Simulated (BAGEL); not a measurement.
# One shape, several levels: singlet [C2H5Si2]+

Wanted: a comparison of 6 runs (HF/STO-3G, HF/6-31G*, HF/cc-pVDZ, B3LYP/cc-pVDZ, PBE0/cc-pVDZ, RI-MP2/cc-pVDZ) of singlet [C2H5Si2]+. 

Program for the calculation: BAGEL 1.2.2.

10 further runs of the same task are left out: 10 set aside as unsound or not needed.

### Step 1. The system as given

[C2H5Si2]+ has 9 atoms, charge +1, and is taken as a singlet. As SMILES of the parent species, `[SiH2]C#C[SiH3]`. The coordinates come from a PBE0-D4/def2-TZVP relaxation. That shape belongs to the parent species and isn't relaxed for this state.

Bond lengths: Si1–C2 1.802 Å, C2–C3 1.219 Å, C3–Si4 1.824 Å, Si1–H5 1.483 Å, Si1–H6 1.483 Å, Si4–H7 1.483 Å, Si4–H8 1.483 Å, Si4–H9 1.483 Å. Some angles: Si1–C2–C3 174.7°, C2–C3–Si4 179.2°, C2–Si1–H5 111.6°, C2–Si1–H6 111.6°, C3–Si4–H7 109.4°, C3–Si4–H8 109.1°, C3–Si4–H9 109.1°, H5–Si1–H6 112.7°, H7–Si4–H8 109.7°, H7–Si4–H9 109.7°.

### Step 2. A single-point energy at HF/STO-3G (density fitting with qzvpp-jkfit) (run 1)

input.json reads:

```json
{ "bagel" : [

{
  "title" : "molecule",
  "basis" : "sto-3g",
  "df_basis" : "qzvpp-jkfit",
  "angstrom" : "true",
  "geometry" : [
    { "atom" : "Si", "xyz" : [      -0.083300,       2.376400,      -1.321900 ] },
    { "atom" : "C", "xyz" : [      -0.023100,       0.801400,      -0.449000 ] },
    { "atom" : "C", "xyz" : [       0.126900,      -0.244300,       0.159700 ] },
    { "atom" : "Si", "xyz" : [       0.325700,      -1.814500,       1.066500 ] },
    { "atom" : "H", "xyz" : [      -0.415500,       2.194400,      -2.755900 ] },
    { "atom" : "H", "xyz" : [      -0.980900,       3.343200,      -0.644000 ] },
    { "atom" : "H", "xyz" : [      -0.967800,      -2.540700,       1.082700 ] },
    { "atom" : "H", "xyz" : [       1.354200,      -2.640400,       0.388100 ] },
    { "atom" : "H", "xyz" : [       0.752400,      -1.521900,       2.456600 ] }
  ]
},

{ "title" : "hf", "charge" : 1 },

{ "title" : "print", "file" : "orbitals.molden", "orbitals" : "true" }

]}
```

On the command line:

```bash
$ BAGEL_NUM_THREADS=1 BAGEL input.json > input.out
```

Output:

```text
* using 1 threads per process

  ===============================================================
  ===============================================================

  *** Geometry ***

  { "atom" : "Si", "xyz" : [     -0.157414,      4.490745,     -2.498029 ] },
  { "atom" : "C", "xyz" : [     -0.043653,      1.514427,     -0.848487 ] },
  { "atom" : "C", "xyz" : [      0.239806,     -0.461660,      0.301789 ] },
[... 5 lines of this table left out ...]
  { "atom" : "H", "xyz" : [      1.421830,     -2.875974,      4.642301 ] },

  Number of auxiliary basis functions:      496

  Since a DF basis is specified, we compute 2- and 3-index integrals:
    o Being stored without compression. Storage requirement is 0.004 GB

  Number of basis functions:       33
  Number of electrons      :       45

    * METHOD: MOLECULE                             0.18

  *** RHF ***

  === Nuclear Repulsion ===
   158.4803231195

      * DIIS with orbital gradients will be used.

  === RHF iteration (sto-3g) ===
      0       -648.55986692          0.01073341           0.02
      1       -648.61799682          0.00374660           0.02
      2       -648.62231194          0.00208093           0.02
[... 13 lines of this table left out ...]
     16       -648.62373149          0.00000000           0.02
    * SCF iteration converged.

    * Permanent dipole moment:
           (   -0.199495,    -2.662459,     1.395511) a.u.

    * METHOD: HF                                   0.43

    * METHOD: PRINT                                0.00

  ===============================================================
```

Run time: 0.74 s. Hardware: 1 thread of Arm Neoverse V1, shared host.

### Step 3. A single-point energy at HF/6-31G(d) (density fitting with qzvpp-jkfit, spherical functions) (run 2)

calc.json reads:

```json
{ "bagel": [

{
  "title": "molecule",
  "basis": "6-31gs.json",
  "df_basis": "qzvpp-jkfit",
  "angstrom": true,
  "geometry": [
    { "atom": "Si", "xyz": [   -0.083300,    2.376400,   -1.321900 ] },
    { "atom": "C", "xyz": [   -0.023100,    0.801400,   -0.449000 ] },
    { "atom": "C", "xyz": [    0.126900,   -0.244300,    0.159700 ] },
    { "atom": "Si", "xyz": [    0.325700,   -1.814500,    1.066500 ] },
    { "atom": "H", "xyz": [   -0.415500,    2.194400,   -2.755900 ] },
    { "atom": "H", "xyz": [   -0.980900,    3.343200,   -0.644000 ] },
    { "atom": "H", "xyz": [   -0.967800,   -2.540700,    1.082700 ] },
    { "atom": "H", "xyz": [    1.354200,   -2.640400,    0.388100 ] },
    { "atom": "H", "xyz": [    0.752400,   -1.521900,    2.456600 ] }
  ]
},
{
  "title": "hf",
  "charge": 1
},
{
  "title": "print",
  "file": "orbitals.molden",
  "orbitals": true
}

]}
```

The basis set 6-31G* is read from a file made from the Basis Set Exchange's data (not shown).

On the command line:

```bash
$ BAGEL_NUM_THREADS=1 BAGEL calc.json > calc.out
```

Output:

```text
* using 1 threads per process

  ===============================================================
  ===============================================================

  *** Geometry ***

  { "atom" : "Si", "xyz" : [     -0.157414,      4.490745,     -2.498029 ] },
  { "atom" : "C", "xyz" : [     -0.043653,      1.514427,     -0.848487 ] },
  { "atom" : "C", "xyz" : [      0.239806,     -0.461660,      0.301789 ] },
[... 5 lines of this table left out ...]
  { "atom" : "H", "xyz" : [      1.421830,     -2.875974,      4.642301 ] },

  Number of auxiliary basis functions:      496

  Since a DF basis is specified, we compute 2- and 3-index integrals:
    o Being stored without compression. Storage requirement is 0.022 GB

  Number of basis functions:       74
  Number of electrons      :       45

    * METHOD: MOLECULE                             0.25

  *** RHF ***

  === Nuclear Repulsion ===
   158.4803231195

      * DIIS with orbital gradients will be used.

  === RHF iteration (6-31gs.json) ===
      0       -655.97030787          0.01508022           0.06
      1       -656.07894759          0.00757322           0.05
      2       -656.09982071          0.00226646           0.05
[... 14 lines of this table left out ...]
     17       -656.10259824          0.00000001           0.05
    * SCF iteration converged.

    * Permanent dipole moment:
           (   -0.216802,    -2.621250,     1.368492) a.u.

    * METHOD: HF                                   1.08

    * METHOD: PRINT                                0.01

  ===============================================================
```

Run time: 1.5 s. Hardware: 1 thread of Arm Neoverse V1, shared host; peak memory 0.11 GiB.

Runs 3 to 5 aren't shown in full; the table further down has their settings and results.

### Step 4. A single-point energy at RI-MP2/cc-pVDZ (density fitting with qzvpp-jkfit) (run 6)

mp2.json reads:

```json
{ "bagel": [

{
  "title": "molecule",
  "basis": "cc-pvdz.json",
  "df_basis": "qzvpp-jkfit",
  "angstrom": true,
  "geometry": [
    { "atom": "Si", "xyz": [   -0.083300,    2.376400,   -1.321900 ] },
    { "atom": "C", "xyz": [   -0.023100,    0.801400,   -0.449000 ] },
    { "atom": "C", "xyz": [    0.126900,   -0.244300,    0.159700 ] },
    { "atom": "Si", "xyz": [    0.325700,   -1.814500,    1.066500 ] },
    { "atom": "H", "xyz": [   -0.415500,    2.194400,   -2.755900 ] },
    { "atom": "H", "xyz": [   -0.980900,    3.343200,   -0.644000 ] },
    { "atom": "H", "xyz": [   -0.967800,   -2.540700,    1.082700 ] },
    { "atom": "H", "xyz": [    1.354200,   -2.640400,    0.388100 ] },
    { "atom": "H", "xyz": [    0.752400,   -1.521900,    2.456600 ] }
  ]
},
{
  "title": "hf",
  "charge": 1
},
{
  "title": "mp2",
  "charge": 1,
  "ncore": 12
}

]}
```

The basis set cc-pVDZ is read from a file made from the Basis Set Exchange's data (not shown).

On the command line:

```bash
$ BAGEL_NUM_THREADS=1 BAGEL mp2.json > mp2.out
```

Output:

```text
* using 1 threads per process

  ===============================================================
  ===============================================================

  *** Geometry ***

  { "atom" : "Si", "xyz" : [     -0.157414,      4.490745,     -2.498029 ] },
  { "atom" : "C", "xyz" : [     -0.043653,      1.514427,     -0.848487 ] },
  { "atom" : "C", "xyz" : [      0.239806,     -0.461660,      0.301789 ] },
[... 5 lines of this table left out ...]
  { "atom" : "H", "xyz" : [      1.421830,     -2.875974,      4.642301 ] },

[... 23 lines left out ...]
    * SCF iteration converged.
[... 1 line left out ...]
    * Permanent dipole moment:
[... 2 lines left out ...]
    * METHOD: HF                                   1.26

  *** RHF ***

  === Nuclear Repulsion ===
   158.4803231195

      * DIIS with orbital gradients will be used.

  === RHF iteration (cc-pvdz.json) ===
      0       -656.13820195          0.00000000           0.06
    * SCF iteration converged.

    * Permanent dipole moment:
           (   -0.187824,    -2.578385,     1.352879) a.u.

  === DF-MP2 calculation ===

    * freezing 12 orbitals
    * 3-index integral transformation done
    * assembly done

      MP2 correlation energy:   -0.4260925322      0.03

      MP2 total energy:       -656.5642944783

    * METHOD: MP2                                  0.18

  ===============================================================
```

Run time: 1.8 s. Hardware: 1 thread of Arm Neoverse V1, shared host; peak memory 0.13 GiB.

### Step 5. All runs side by side

| run | level | frozen core orbitals | energy (Eh) | HOMO energy (eV) | LUMO energy (eV) | HOMO–LUMO gap (eV) | wall time |
| --- | --- | --- | --- | --- | --- | --- | --- |
| 1 | HF/STO-3G (density fitting with qzvpp-jkfit) | – | -648.623731 | -14.11 | -4.30 | 9.81 | 0.74 s |
| 2 | HF/6-31G* (density fitting with qzvpp-jkfit, spherical functions) | – | -656.102598 | -15.93 | -6.85 | 9.09 | 1.5 s |
| 3 | HF/cc-pVDZ (density fitting with qzvpp-jkfit) | – | -656.138202 | -15.95 | -6.85 | 9.10 | 1.7 s |
| 4 | B3LYP/cc-pVDZ (density fitting with qzvpp-jkfit) | – | -657.838990 | -13.08 | -10.14 | 2.93 | 11 s |
| 5 | PBE0/cc-pVDZ (density fitting with qzvpp-jkfit) | – | -657.445742 | -13.29 | -9.99 | 3.31 | 10 s |
| 6 | RI-MP2/cc-pVDZ (density fitting with qzvpp-jkfit) | 12 | -656.564294 | – | – | – | 1.8 s |

### Step 6. Summary of results

| quantity | value |
| --- | --- |
| run 6: total energy | -656.56429 Eh |
| run 6: correlation energy (12 core orbitals frozen) | -426.1 mEh |

What this shows: Over runs 1, 2, 3, 4, 5 the HOMO–LUMO gap runs from 2.93 eV (B3LYP/cc-pVDZ) to 9.81 eV (HF/STO-3G). The two ends differ in method and basis. Totals of different functionals can't be ranked against each other. In run 1 the basis is minimal, so the values are rough. All runs together took 26 s, the longest 11 s.
